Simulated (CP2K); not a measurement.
# CH6B2ClN (SMILES BNB(C)Cl) at GFN1-xTB

Aim: the vertical singlet–triplet gap of CH6B2ClN at GFN1-xTB, from 2 runs. 

The results are computed with CP2K 2026.2.

5 further runs of the same task are left out: 3 that didn't finish, 2 set aside as unsound or not needed.

### Step 1. The molecule

CH6B2ClN: 11 atoms, total charge 0, spin state singlet. SMILES: `BNB(C)Cl`. The shape is that of a GFN2-xTB optimisation. This is one conformer, not always the lowest.

Bond lengths: B1–N2 1.411 Å, N2–B3 1.422 Å, B3–C4 1.585 Å, B3–Cl5 1.719 Å, B1–H6 1.167 Å, B1–H7 1.171 Å, N2–H8 1.012 Å, C4–H9 1.089 Å, C4–H10 1.088 Å, C4–H11 1.088 Å. Some angles: B1–N2–B3 130.9°, N2–B3–C4 121.3°, N2–B3–Cl5 119.6°, C4–B3–Cl5 119.0°, B1–N2–H8 115.3°, B3–N2–H8 113.8°, N2–B1–H6 119.7°, N2–B1–H7 118.4°, B3–C4–H9 110.6°, B3–C4–H10 111.5°.

### Step 2. A single-point energy at GFN1-xTB

Contents of mol.inp:

```
&GLOBAL
 PROJECT_NAME mol
 RUN_TYPE ENERGY
 PRINT_LEVEL MEDIUM
&END GLOBAL
&FORCE_EVAL
 METHOD QUICKSTEP
 &DFT
  # Quickstep
  &QS
   METHOD XTB
   EPS_DEFAULT 1.0E-10
   &XTB
    GFN_TYPE 1
    CHECK_ATOMIC_CHARGES F
   &END XTB
  &END QS
  # isolated system
  &POISSON
   PERIODIC NONE
   POISSON_SOLVER ANALYTIC
  &END POISSON
  &SCF
   SCF_GUESS ATOMIC
   EPS_SCF 1.0E-07
   MAX_SCF 150
   &DIAGONALIZATION
    ALGORITHM STANDARD
   &END DIAGONALIZATION
   &MIXING
    METHOD BROYDEN_MIXING
    ALPHA 0.2
    NBUFFER 8
   &END MIXING
  &END SCF
  &PRINT
   &MOMENTS
    PERIODIC F
    REFERENCE COM
    MAX_MOMENT 1
   &END MOMENTS
   &MO ON
    ENERGIES T
    OCCUPATION_NUMBERS T
    NDIGITS 6
    &EACH
     QS_SCF 0
    &END EACH
    ADD_LAST NUMERIC
   &END MO
   &HIRSHFELD OFF
   &END HIRSHFELD
  &END PRINT
 &END DFT
 # atoms, cell and kinds
 &SUBSYS
  &CELL
   ABC 20.2 20.4 19.9
   PERIODIC NONE
  &END CELL
  &COORD
   B     -1.316850     1.254100    -1.173480
   N     -0.598510     0.179500    -0.608050
   B      0.385490     0.154260     0.418370
   C      1.045430    -1.206410     0.894620
   Cl     0.864710     1.622790     1.172020
   H     -1.131040     2.340150    -0.788610
   H     -2.088960     1.022680    -2.022240
   H     -0.812880    -0.732380    -0.989950
   H      0.762750    -1.430580     1.922500
   H      2.132070    -1.145100     0.891230
   H      0.757790    -2.058990     0.283580
  &END COORD
  &TOPOLOGY
   &CENTER_COORDINATES
   &END CENTER_COORDINATES
  &END TOPOLOGY
 &END SUBSYS
&END FORCE_EVAL
```

Launch:

```
$ OMP_NUM_THREADS=1 cp2k.psmp -i mol.inp > mol.out 2>&1
```

What it wrote (excerpt; [...] marks lines left out):

```text
CP2K| version string:                                       CP2K version 2026.2
[...]
 GLOBAL| Method name                                                        CP2K
[...]
 GLOBAL| Run type                                                         ENERGY
[...]
                             - Atoms:                                         11
[...]
                             - Spherical basis functions:                     37
[...]
 Number of electrons:                                                         28
[...]
     1 NoMix/Diag. 0.20E+00    0.0     0.44633708       -15.6432685397 -1.56E+01
[...]
    31 Broy./Diag. 0.20E+00    0.0     0.00000004       -15.6864059736  6.49E-08
  *** SCF run converged in    31 steps ***
[...]
 TB_DIPOLE| Moment [Debye]         -0.28981863      -1.89461101      -0.60210933
 TB_DIPOLE| Derivative [a.u.]       0.00000000       0.00000000       0.00000000
[...]
 ENERGY| Total FORCE_EVAL ( QS ) energy [hartree]            -15.686405973625540
[...]
```

It took 0.38 s on 1 thread of Arm Neoverse V1, shared host.

### Step 3. The triplet

Contents of job.inp:

```
&GLOBAL
  PROJECT job
  RUN_TYPE ENERGY
  PRINT_LEVEL MEDIUM
&END GLOBAL

&FORCE_EVAL
  METHOD QUICKSTEP
  &DFT
    MULTIPLICITY 3
    SPIN_POLARIZED T
    &QS
      METHOD XTB
      EPS_DEFAULT 1.0E-10
      &XTB
        GFN_TYPE 1
        CHECK_ATOMIC_CHARGES F
      &END XTB
    &END QS
    &POISSON
      PERIODIC NONE
      POISSON_SOLVER ANALYTIC
    &END POISSON
    ! self-consistent field
    &SCF
      SCF_GUESS ATOMIC
      EPS_SCF 1.0E-07
      MAX_SCF 50
      &OT
        MINIMIZER CG
        PRECONDITIONER FULL_SINGLE_INVERSE
      &END OT
      &OUTER_SCF
        EPS_SCF 1.0E-07
        MAX_SCF 5
      &END OUTER_SCF
    &END SCF
    ! extra output
    &PRINT
      &MOMENTS
        PERIODIC F
        REFERENCE COM
        MAX_MOMENT 1
      &END MOMENTS
      &MO_CUBES
        NLUMO 3
        NHOMO -1
        WRITE_CUBE F
      &END MO_CUBES
      &HIRSHFELD OFF
      &END HIRSHFELD
    &END PRINT
  &END DFT
  &SUBSYS
    &CELL
      ABC 20.2 20.4 19.9
      PERIODIC NONE
    &END CELL
    &COORD
      B     -1.316850     1.254100    -1.173480
      N     -0.598510     0.179500    -0.608050
      B      0.385490     0.154260     0.418370
      C      1.045430    -1.206410     0.894620
      Cl     0.864710     1.622790     1.172020
      H     -1.131040     2.340150    -0.788610
      H     -2.088960     1.022680    -2.022240
      H     -0.812880    -0.732380    -0.989950
      H      0.762750    -1.430580     1.922500
      H      2.132070    -1.145100     0.891230
      H      0.757790    -2.058990     0.283580
    &END COORD
    &TOPOLOGY
      &CENTER_COORDINATES
      &END CENTER_COORDINATES
    &END TOPOLOGY
  &END SUBSYS
&END FORCE_EVAL
```

Launch:

```
$ OMP_NUM_THREADS=1 cp2k.psmp job.inp > job.out
```

What it wrote (excerpt; [...] marks lines left out):

```text
CP2K| version string:                                       CP2K version 2026.2
[...]
 GLOBAL| Method name                                                        CP2K
[...]
 GLOBAL| Run type                                                         ENERGY
[...]
                             - Atoms:                                         11
[...]
                             - Spherical basis functions:                     37
[...]
 Number of electrons:                                                         15
[...]
     1 OT CG       0.80E-01    0.0     0.03634018       -15.3950564177 -1.54E+01
[...]
     9 OT CG       0.27E+00    0.0     0.00000010       -15.4948814655 -3.02E-12
  *** SCF run converged in     9 steps ***
[...]
 TB_DIPOLE| Moment [Debye]         -0.34078476      -1.66546652      -0.63504925
 TB_DIPOLE| Derivative [a.u.]       0.00000000       0.00000000       0.00000000
[...]
 ENERGY| Total FORCE_EVAL ( QS ) energy [hartree]            -15.494881465487078
[...]
```

Run time: 1.6 s. Hardware: 1 thread of Arm Neoverse V1, shared host.

### Step 4. Outcome

At GFN1-xTB:

| quantity | value |
| --- | --- |
| singlet: total energy | -15.68641 Eh |
| singlet: dipole moment (from atomic charges alone) | 2.01 D |
| singlet: HOMO energy | -12.17 eV |
| singlet: dispersion energy | -9.60 kJ/mol |
| triplet: total energy | -15.49488 Eh |
| triplet: dipole moment (from atomic charges alone) | 1.81 D |
| triplet: HOMO energy (highest over α and β) | -6.57 eV |
| triplet: dispersion energy | -9.60 kJ/mol |
| vertical energy of the triplet above the singlet | 5.212 eV |

What this shows: The method runs without spin polarisation, so open shells lack the exchange term that lowers high spin: such gaps come out too high and can have the wrong sign. At this shape the triplet lies 5.21 eV (120 kcal/mol) above the singlet. The dipole (singlet) comes from point charges on the atoms alone, without atomic dipoles, so it is partial. The dipole (triplet) comes from point charges on the atoms alone, without atomic dipoles, so it is partial.
